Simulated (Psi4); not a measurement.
# CH2InN (SMILES N#[C][InH2]): U-revPBE-D3(BJ)+ATM/def2-SVPD (density fitting, core potential)

What is the vertical singlet–triplet gap of CH2InN at U-revPBE-D3(BJ)+ATM/def2-SVPD (density fitting, core potential)? 

The calculation is run with Psi4 1.11.

5 further runs of the same task are left out: 4 that didn't finish, 1 set aside as unsound or not needed.

## (1) The molecule

CH2InN has 5 atoms, charge 0, and is taken as a singlet. SMILES: `N#[C][InH2]`. The shape is that of a PBE0-D4/def2-TZVP optimisation.

Bond lengths: N1–C2 1.154 Å, C2–In3 2.136 Å, In3–H4 1.704 Å, In3–H5 1.704 Å. Angles: N1–C2–In3 180.0°, C2–In3–H4 114.3°, C2–In3–H5 114.4°, H4–In3–H5 131.3°.

## (2) Energy and forces at U-revPBE-D3(BJ)+ATM/def2-SVPD (density fitting, core potential)

Contents of ch2inn.xyz:

```xyz
5
CH2InN
N      0.144900    -1.912500     1.592000
C      0.082200    -1.031400     0.848900
In    -0.033600     0.599300    -0.526000
H     -1.022800     0.306000    -1.881900
H      0.879300     1.965100    -0.074400
```

Contents of ch2inn.py:

```python
import psi4

psi4.set_memory(1600000000)
psi4.set_num_threads(1)
psi4.core.set_output_file('output.dat', False)

with open('ch2inn.xyz') as f:
    atoms = ''.join(f.readlines()[2:])
mol = psi4.geometry('0 1\n' + atoms + 'no_reorient\nno_com')

options = {'basis': 'def2-SVPD', 'reference': 'uks', 'scf_type': 'df'}
psi4.set_options(options)

E = psi4.gradient('revpbe-d3bjatm')
print('gradient / Eh bohr^-1')
print(E.np.round(6))
```

Started as:

```sh
python ch2inn.py
```

output.dat:

```text
[...]
    !!!  WARNING: ECP capability is in beta. Please check occupations closely.  !!!
[...]
  Running in c1 symmetry.
[...]
  Nuclear repulsion =   91.016401269210178
[...]
  Multiplicity = 1
[...]
  Nalpha       = 18
  Nbeta        = 18
[...]
    Number of basis functions: 88
[...]
   @DF-UKS iter   1:  -283.85442935259420   -8.47842e-01   7.35549e-03 DIIS/ADIIS
[...]
   @DF-UKS iter  12:  -284.10961752780389   -4.54747e-13   1.75598e-09 DIIS
[...]
   @S^2 Observed:                5.684341886E-14
[...]
    Orbital Energies [Eh]
    ---------------------
    Alpha Occupied:
       1A    -13.999057     2A     -9.918999     3A     -4.522700
       4A     -2.971442     5A     -2.959565     6A     -2.957563
       7A     -0.806549     8A     -0.735351     9A     -0.728449
      10A     -0.727326    11A     -0.726333    12A     -0.723789
      13A     -0.453595    14A     -0.348673    15A     -0.311175
      16A     -0.304321    17A     -0.287066    18A     -0.284942
    Alpha Virtual:
      19A     -0.120490    20A     -0.047762    21A     -0.020601
      22A     -0.008472    23A     -0.004485    24A      0.005486
      25A      0.038409    26A      0.062385    27A      0.068333
[...]
  @DF-UKS Final Energy:  -284.10961752780389
   => Energetics <=
    Nuclear Repulsion Energy =             91.0164012692101778
    One-Electron Energy =                -641.6199454456483409
    Two-Electron Energy =                 296.1928663759570100
    DFT Exchange-Correlation Energy =     -29.6924671529005302
    Empirical Dispersion Energy =          -0.0064725744221961
    VV10 Nonlocal Energy =                  0.0000000000000000
    Total Energy =                       -284.1096175278038913
[...]
 Multipole Moments:
 ------------------------------------------------------------------------------------
     Multipole            Electronic (a.u.)      Nuclear  (a.u.)        Total (a.u.)
 ------------------------------------------------------------------------------------
 L = 1.  Multiply by 2.5417464519 to convert [e a0] to [Debye]
 Dipole X            :         -1.3339175            1.2441957           -0.0897218
 Dipole Y            :         10.1822320           -8.9185624            1.2636695
 Dipole Z            :         -7.1789539            6.1134530           -1.0655009
 Magnitude           :                                                    1.6553558
[...]
  -Total Gradient:
     Atom            X                  Y                   Z
    ------   -----------------  -----------------  -----------------
       1       -0.002893086248     0.040679643468    -0.034305731308
       2        0.002416357456    -0.033994787820     0.028667587901
       3        0.000249315184    -0.003306635305     0.002806553398
       4        0.003153330553     0.000971722435     0.004297270430
       5       -0.002926810071    -0.004337022330    -0.001476560674
[...]
```

Standard output:

```text
gradient / Eh bohr^-1
[[-0.002893  0.04068  -0.034306]
 [ 0.002416 -0.033995  0.028668]
 [ 0.000249 -0.003307  0.002807]
 [ 0.003153  0.000972  0.004297]
 [-0.002927 -0.004337 -0.001477]]
```

It took 8.4 s on 1 thread of Intel Xeon 6975P-C (Granite Rapids), shared host; peak memory 0.49 GiB.

## (3) The triplet at the same level

Contents of input.inp:

```
memory 1600 MB

molecule geom {
  0 3
  N      0.144900    -1.912500     1.592000
  C      0.082200    -1.031400     0.848900
  In    -0.033600     0.599300    -0.526000
  H     -1.022800     0.306000    -1.881900
  H      0.879300     1.965100    -0.074400
  no_reorient
  no_com
}

set reference uks
set scf_type df

gradient('revpbe-d3bjatm/def2-SVPD')
```

Started as:

```sh
psi4 -n 1 input.inp input.out
```

input.out, shortened:

```text
[...]
    !!!  WARNING: ECP capability is in beta. Please check occupations closely.  !!!
[...]
  Running in c1 symmetry.
[...]
  Nuclear repulsion =   91.016401269210178
[...]
  Multiplicity = 3
[...]
  Nalpha       = 19
  Nbeta        = 17
[...]
    Number of basis functions: 88
[...]
   @DF-UKS iter   1:  -283.61277520182620   -6.06188e-01   8.12408e-03 ADIIS/DIIS
[...]
   @DF-UKS iter  23:  -283.94784674507855   -1.59162e-12   5.90451e-09 DIIS
[...]
   @S^2 Observed:                2.007003236E+00
[...]
  @DF-UKS Final Energy:  -283.94784674507855
   => Energetics <=
    Nuclear Repulsion Energy =             91.0164012692101778
    One-Electron Energy =                -641.0711756686915805
    Two-Electron Energy =                 295.7250796075819608
    DFT Exchange-Correlation Energy =     -29.6116793787568895
    Empirical Dispersion Energy =          -0.0064725744221961
    VV10 Nonlocal Energy =                  0.0000000000000000
    Total Energy =                       -283.9478467450785502
[...]
 Multipole Moments:
 ------------------------------------------------------------------------------------
     Multipole            Electronic (a.u.)      Nuclear  (a.u.)        Total (a.u.)
 ------------------------------------------------------------------------------------
 L = 1.  Multiply by 2.5417464519 to convert [e a0] to [Debye]
 Dipole X            :         -1.3220501            1.2441957           -0.0778544
 Dipole Y            :         10.0065852           -8.9185624            1.0880227
 Dipole Z            :         -7.0316050            6.1134530           -0.9181521
 Magnitude           :                                                    1.4257833
[...]
  -Total Gradient:
     Atom            X                  Y                   Z
    ------   -----------------  -----------------  -----------------
       1       -0.005145127539     0.072208853428    -0.060908495976
       2        0.005316893541    -0.074418824665     0.062792553084
       3       -0.001608292916     0.022328441548    -0.018849547723
       4        0.006058535177    -0.005386235427     0.013546477262
       5       -0.004622901248    -0.014719316877     0.003408135842
[...]
```

Run time: 11 s. Hardware: 1 thread of Intel Xeon 6975P-C (Granite Rapids), shared host; peak memory 0.49 GiB.

## (4) Summary of results

At U-revPBE-D3(BJ)+ATM/def2-SVPD (density fitting, core potential):

| quantity | value |
| --- | --- |
| singlet: total energy | -284.10962 Eh |
| singlet: dipole moment | 4.21 D |
| singlet: HOMO energy | -7.75 eV |
| singlet: LUMO energy | -3.28 eV |
| singlet: HOMO–LUMO gap | 4.47 eV |
| singlet: dispersion energy | -16.99 kJ/mol |
| singlet: largest force on an atom | 2.740 eV/Å |
| triplet: total energy | -283.94785 Eh |
| triplet: dipole moment | 3.62 D |
| triplet: HOMO energy (highest over α and β) | -3.76 eV |
| triplet: dispersion energy | -16.99 kJ/mol |
| triplet: ⟨S²⟩ | 2.007 |
| triplet: largest force on an atom | 5.014 eV/Å |
| vertical energy of the triplet above the singlet | 4.402 eV |

**Reading.** At this shape the triplet lies 4.40 eV (425 kJ/mol) above the singlet. The largest force (singlet) is 2.74 eV/Å: the shape isn't a stationary point for this species at this level.
